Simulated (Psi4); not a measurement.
**BHLYP/def2-SVPD run of AlCl2F (SMILES [F][Al]([Cl])[Cl])**

What is the vertical singlet–triplet gap of AlCl2F at BHLYP/def2-SVPD? 

The calculation is run with Psi4 1.11.

### Step 1. Starting point

AlCl2F has 4 atoms, charge 0, and is taken as a singlet. As SMILES, `[F][Al]([Cl])[Cl]`. The shape is that of a PBE0-D4/def2-TZVP optimisation.

Bond lengths: F1–Al2 1.633 Å, Al2–Cl3 2.065 Å, Al2–Cl4 2.065 Å. Angles: F1–Al2–Cl3 119.2°, F1–Al2–Cl4 119.2°, Cl3–Al2–Cl4 121.5°.

### Step 2. The energy at BHLYP/def2-SVPD

The input, input.dat:

```
memory 2.2 GB

molecule system {
  0 1
  F      0.087420     0.388220     1.682350
  Al     0.004800     0.021530     0.093600
  Cl     1.223040    -1.463690    -0.663450
  Cl    -1.315270     1.053930    -1.112510
  units angstrom
  symmetry c1
  no_reorient
  no_com
}

set {
  puream               true
  e_convergence        1e-09
  d_convergence        1e-08
  scf_type             pk
  dft_radial_points    99
  dft_spherical_points 590
}

e, wfn = energy('bhhlyp/def2-SVPD', return_wfn=True)
oeprop(wfn, 'WIBERG_LOWDIN_INDICES', 'LOWDIN_CHARGES', 'MULLIKEN_CHARGES')
print_variables()
```

Launch:

```bash
$ psi4 input.dat output.dat -n 1
```

output.dat:

```text
Psi4 1.11 release

   => Loading Basis Set <=

    Name: DEF2-SVPD
    Role: ORBITAL
    Keyword: BASIS

         ---------------------------------------------------------
                                   SCF
                              RKS Reference
                        1 Threads,   2098 MiB Core
         ---------------------------------------------------------

  ==> Geometry <==

    Molecular point group: c1
    Full point group: C1

    Geometry (in Angstrom), charge = 0, multiplicity = 1:

       Center              X                  Y                   Z               Mass
    ------------   -----------------  -----------------  -----------------  -----------------
         F            0.087420000000     0.388220000000     1.682350000000    18.998403162730
         AL           0.004800000000     0.021530000000     0.093600000000    26.981538530000
         CL           1.223040000000    -1.463690000000    -0.663450000000    34.968852682000
         CL          -1.315270000000     1.053930000000    -1.112510000000    34.968852682000

  Running in c1 symmetry.

  Rotational constants: A =      0.14626  B =      0.07426  C =      0.04925 [cm^-1]
  Rotational constants: A =   4384.68125  B =   2226.32200  C =   1476.58562 [MHz]
  Nuclear repulsion =  244.295361750994289

  Charge       = 0
  Multiplicity = 1
  Electrons    = 56
  Nalpha       = 28
  Nbeta        = 28

  ==> Algorithm <==

  SCF Algorithm Type is PK.
  DIIS enabled.
  MOM disabled.
  Fractional occupation disabled.
  Guess Type is SAD.
  Energy threshold   = 1.00e-09
  Density threshold  = 1.00e-08
  Integral threshold = 1.00e-12

  ==> Primary Basis <==

  Basis Set: DEF2-SVPD
    Blend: DEF2-SVPD
    Number of shells: 41
    Number of basis functions: 101
    Number of Cartesian functions: 109
    Spherical Harmonics?: true
    Max angular momentum: 2

  ==> DFT Potential <==

   => LibXC <=

    Version 7.1.2

   => Composite Functional: BHANDHLYP <=

    BHandHLYP Hyb-GGA Exchange-Correlation Functional

    Defined through Gaussian implementation.

    Deriv               =              1
    GGA                 =           TRUE
    Meta                =          FALSE

    Exchange Hybrid     =           TRUE
    MP2 Hybrid          =          FALSE

   => Exchange Functionals <=

    0.5000         Becke 88

   => Exact (HF) Exchange <=

    0.5000               HF

   => Correlation Functionals <=

    1.0000   Lee, Yang & Parr

   => LibXC Density Thresholds  <==

    XC_HYB_GGA_XC_BHANDHLYP:  1.00E-15

   => Molecular Quadrature <=

    Radial Scheme          =       TREUTLER
    Pruning Scheme         =           NONE
    Nuclear Scheme         =       TREUTLER

    Blocking Scheme        =         OCTREE
    BS radius alpha        =              1
    Pruning alpha          =              1
    Radial Points          =             99
    Spherical Points       =            590
    Total Points           =         225062
    Total Blocks           =           1784
    Max Points             =            256
    Max Functions          =             98
    Weights Tolerance      =       1.00E-15

  ==> Integral Setup <==

  Using in-core PK algorithm.
   Calculation information:
      Number of atoms:                   4
      Number of AO shells:              41
      Number of primitives:             77
      Number of atomic orbitals:       109
      Number of basis functions:       101

      Integral cutoff                 1.00e-12
      Number of threads:                 1

  Performing in-core PK
  Using 26537952 doubles for integral storage.
  We computed 327596 shell quartets total.
  Whereas there are 371091 unique shell quartets.

  ==> DiskJK: Disk-Based J/K Matrices <==

    J tasked:                  Yes
    K tasked:                  Yes
    wK tasked:                  No
    Memory [MiB]:             1042
    Schwarz Cutoff:          1E-12

  Cached 100.0% of DFT collocation blocks in 0.519 [GiB].

  Minimum eigenvalue in the overlap matrix is 1.2496376491E-03.
  Reciprocal condition number of the overlap matrix is 1.9918160273E-04.
    Using symmetric orthogonalization.

  ==> Pre-Iterations <==

  SCF Guess: Superposition of Atomic Densities via on-the-fly atomic UHF (no occupation information).

   -------------------------
    Irrep   Nso     Nmo
   -------------------------
     A        101     101
   -------------------------
    Total     101     101
   -------------------------

  ==> Iterations <==

                        Total Energy        Delta E     RMS |[F,P]|

   @RKS iter SAD: -1261.93434782685836   -1.26193e+03   0.00000e+00
   @RKS iter   1: -1262.34250180954655   -4.08154e-01   4.97321e-03 ADIIS/DIIS
   @RKS iter   2: -1262.32437464205600    1.81272e-02   5.81940e-03 ADIIS/DIIS
   @RKS iter   3: -1262.43704095680482   -1.12666e-01   5.20184e-04 ADIIS/DIIS
   @RKS iter   4: -1262.43821938736642   -1.17843e-03   7.52841e-05 DIIS
   @RKS iter   5: -1262.43824498672484   -2.55994e-05   2.40906e-05 DIIS
   @RKS iter   6: -1262.43824894139971   -3.95467e-06   3.96258e-06 DIIS
   @RKS iter   7: -1262.43824907616522   -1.34766e-07   5.98730e-07 DIIS
   @RKS iter   8: -1262.43824907879070   -2.62548e-09   1.68725e-07 DIIS
   @RKS iter   9: -1262.43824907896897   -1.78261e-10   2.61302e-08 DIIS
   @RKS iter  10: -1262.43824907897510   -6.13909e-12   4.08428e-09 DIIS
  Energy and wave function converged.

  ==> Post-Iterations <==

   Electrons on quadrature grid:
      Ntotal   =   56.0000025426 ; deviation = 2.543e-06

    Orbital Energies [Eh]
    ---------------------

    Doubly Occupied:

       1A   -102.793372     2A   -102.793362     3A    -57.078853
       4A    -25.309337     5A     -9.906474     6A     -9.906472
       7A     -7.561754     8A     -7.561747     9A     -7.558455
      10A     -7.558453    11A     -7.557870    12A     -7.557857
      13A     -4.530973    14A     -3.000160    15A     -2.996831
      16A     -2.996748    17A     -1.315374    18A     -0.957197
      19A     -0.945776    20A     -0.589253    21A     -0.536357
      22A     -0.533715    23A     -0.508453    24A     -0.464079
      25A     -0.429403    26A     -0.426569    27A     -0.414848
      28A     -0.404631

    Virtual:

      29A     -0.032885    30A     -0.004032    31A      0.056330
      32A      0.063300    33A      0.068286    34A      0.083562
      35A      0.087047    36A      0.097014    37A      0.102915
      38A      0.109029    39A      0.119196    40A      0.125674
      41A      0.135233    42A      0.140162    43A      0.169318
      44A      0.185076    45A      0.209626    46A      0.214683
      47A      0.247828    48A      0.251354    49A      0.281568
      50A      0.282479    51A      0.284327    52A      0.307912
      53A      0.315857    54A      0.318983    55A      0.325940
      56A      0.333195    57A      0.361034    58A      0.364604
      59A      0.395326    60A      0.398241    61A      0.431742
      62A      0.472675    63A      0.577196    64A      0.578874
      65A      0.581146    66A      0.581979    67A      0.633594
      68A      0.700579    69A      0.746478    70A      0.762875
      71A      0.818680    72A      0.862198    73A      0.863156
      74A      0.918818    75A      0.928813    76A      0.941754
      77A      1.044014    78A      1.046891    79A      1.051977
      80A      1.062418    81A      1.064420    82A      1.085634
      83A      1.097476    84A      1.109908    85A      1.133637
      86A      1.146541    87A      1.169153    88A      1.209704
      89A      1.305544    90A      1.307085    91A      1.496961
      92A      1.567817    93A      1.568112    94A      1.680336
      95A      1.939067    96A      2.304220    97A      3.446844
      98A      3.456625    99A      3.469602   100A      3.495352
     101A      3.627243

    Final Occupation by Irrep:
              A
    DOCC [    28 ]
    NA   [    28 ]
    NB   [    28 ]

  @RKS Final Energy: -1262.43824907897510

   => Energetics <=

    Nuclear Repulsion Energy =            244.2953617509942887
    One-Electron Energy =               -2233.6009657625168074
    Two-Electron Energy =                 770.8782405608054660
    DFT Exchange-Correlation Energy =     -44.0108856282580092
    Empirical Dispersion Energy =           0.0000000000000000
    VV10 Nonlocal Energy =                  0.0000000000000000
    Total Energy =                      -1262.4382490789751046

Computation Completed

Properties will be evaluated at   0.000000,   0.000000,   0.000000 [a0]

Properties computed using the SCF density matrix

 Multipole Moments:

 ------------------------------------------------------------------------------------
     Multipole            Electronic (a.u.)      Nuclear  (a.u.)        Total (a.u.)
 ------------------------------------------------------------------------------------

 L = 1.  Multiply by 2.5417464519 to convert [e a0] to [Debye]
 Dipole X            :          1.3479590           -1.3582029           -0.0102439
 Dipole Y            :          5.9871562           -6.0321003           -0.0449440
 Dipole Z            :         25.9473664          -26.1412807           -0.1939143
 Magnitude           :                                                    0.1993180

 ------------------------------------------------------------------------------------

	total time  =          5 seconds =       0.08 minutes

Properties will be evaluated at   0.000000,   0.000000,   0.000000 [a0]
OEProp: No title given, name of density matrix used for the following properties is 'SCF density'
  Mulliken Charges: (a.u.)
   Center  Symbol    Alpha    Beta     Spin     Total
       1     F     4.82539  4.82539  0.00000 -0.65079
       2    AL     5.58403  5.58403  0.00000  1.83195
       3    CL     8.79529  8.79529  0.00000 -0.59058
       4    CL     8.79529  8.79529  0.00000 -0.59058

   Total alpha = 28.00000, Total beta = 28.00000, Total charge =  0.00000

  Lowdin Charges: (a.u.)
   Center  Symbol    Alpha    Beta     Spin     Total
       1     F     4.74010  4.74010  0.00000 -0.48019
       2    AL     6.23448  6.23448  0.00000  0.53104
       3    CL     8.51271  8.51271  0.00000 -0.02542
       4    CL     8.51271  8.51271  0.00000 -0.02543

  Total alpha = 28.00000, Total beta = 28.00000, Total charge =  0.00000

  Wiberg Bond Indices using Orthogonal Lowdin Orbitals:

  Irrep: 1 Size: 4 x 4

                 1                   2                   3                   4

    1     0.00000000000000     1.29622931657078     0.15202838127070     0.15202936495885
    2     1.29622931657078     0.00000000000000     1.61784608690776     1.61783728051771
    3     0.15202838127070     1.61784608690776     0.00000000000000     0.19116330028537
    4     0.15202936495885     1.61783728051771     0.19116330028537     0.00000000000000

  Atomic Valences:

 #  #
 Irrep: 1
      1:    1.600287062800324
      2:    4.531912683996253
      3:    1.961037768463827
      4:    1.961029945761934

  Variable Map:
  ----------------------------------------------------------------------------
  "CURRENT ENERGY"              =>   -1262.438249078975
  "CURRENT REFERENCE ENERGY"    =>   -1262.438249078975
  "DD SOLVATION ENERGY"         =>       0.000000000000
  "DFT FUNCTIONAL TOTAL ENERGY" =>   -1262.438249078975
  "DFT TOTAL ENERGY"            =>   -1262.438249078975
  "DFT VV10 ENERGY"             =>       0.000000000000
  "DFT XC ENERGY"               =>     -44.010885628258
  "GRID ELECTRONS ALPHA"        =>      28.000001271293
  "GRID ELECTRONS BETA"         =>      28.000001271293
  "GRID ELECTRONS TOTAL"        =>      56.000002542585
  "NUCLEAR REPULSION ENERGY"    =>     244.295361750994
  "ONE-ELECTRON ENERGY"         =>   -2233.600965762517
  "PCM POLARIZATION ENERGY"     =>       0.000000000000
  "PE ENERGY"                   =>       0.000000000000
  "SCF ITERATION ENERGY"        =>   -1262.438249078975
  "SCF ITERATIONS"              =>      10.000000000000
  "SCF TOTAL ENERGY"            =>   -1262.438249078975
  "TWO-ELECTRON ENERGY"         =>     770.878240560805
  "XC GRID RADIAL POINTS"       =>      99.000000000000
  "XC GRID SPHERICAL POINTS"    =>     590.000000000000
  "XC GRID TOTAL POINTS"        =>  225062.000000000000

  Array Variable Map:
  ----------------------------------------------------------------------------
  "CURRENT DIPOLE"              =>      -0.010243888142 ... -0.193914295664 1 by 3
  "SCF DIPOLE"                  =>      -0.010243888142 ... -0.193914295664 1 by 3
  "SCF TOTAL ENERGIES"          =>   -1261.934347826858 ... -1262.438249078975 1 by 11

    Psi4 run time: 0:00:05.30
```

It took 6.3 s on 1 thread of Intel Xeon 6975P-C (Granite Rapids), shared host; peak memory 0.94 GiB.

(Continued in part 2 of 2.)
